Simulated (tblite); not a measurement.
# C3H9FO2Si2: the cost of one run

Programs: tblite 0.8.0 and PySCF 2.14.0, with density-fitted response routines of our own. Each step states its level of theory. These are calculated values for one molecule in the gas phase, unless marked as measured. Atoms are numbered from 0 throughout.

## 1. Starting geometry

17 atoms, charge 0, multiplicity 1; geometry from: force field or distance geometry start.

Bonds of the start (Å): F0–C1 1.35, C1–C2 1.32, C2–O3 1.39, O3–Si4 1.76, Si4–O5 1.70, O5–C6 1.40, C6–Si7 1.87, C1–H8 1.08, C2–H9 1.08, Si4–H10 1.47, Si4–H11 1.47, C6–H12 1.12, C6–H13 1.11, Si7–H14 1.47, Si7–H15 1.48, Si7–H16 1.48.

## 2. Geometry optimisation with GFN2-xTB

The job: settings as JSON, then the geometry in Å.

```
{"job": {"kind": "relax", "xc": "GFN2-xTB", "basis": "xTB"}, "charge": 0, "multiplicity": 1}
F     -3.388200     0.300900     1.652900
C     -3.431000     0.749600     0.376300
C     -2.351300     1.057200    -0.321900
O     -1.059200     0.973300     0.172600
Si    -0.274300    -0.562800    -0.189900
O      0.727600    -1.102500     1.070500
C      2.018600    -1.226400     0.553700
Si     2.538000     0.459800    -0.053400
H     -4.399200     0.846300    -0.088000
H     -2.509700     1.403700    -1.331400
H      0.569900    -0.423100    -1.389500
H     -1.294000    -1.608700    -0.389600
H      1.940500    -1.897700    -0.337700
H      2.742700    -1.629600     1.297700
H      1.428400     1.255800    -0.585200
H      3.494300     0.191800    -1.147400
H      3.240100     1.224600     0.999300
```

Run with:

```
$ OMP_NUM_THREADS=1 python probes_run.py task.json out
```

One launch serves the whole session: the jobs run in the order shown.

Q: Estimate the wall time and peak memory of this first job on 1 thread of Arm Neoverse N1, shared host.

About 1.8 s, with a peak of 0.18 GiB.
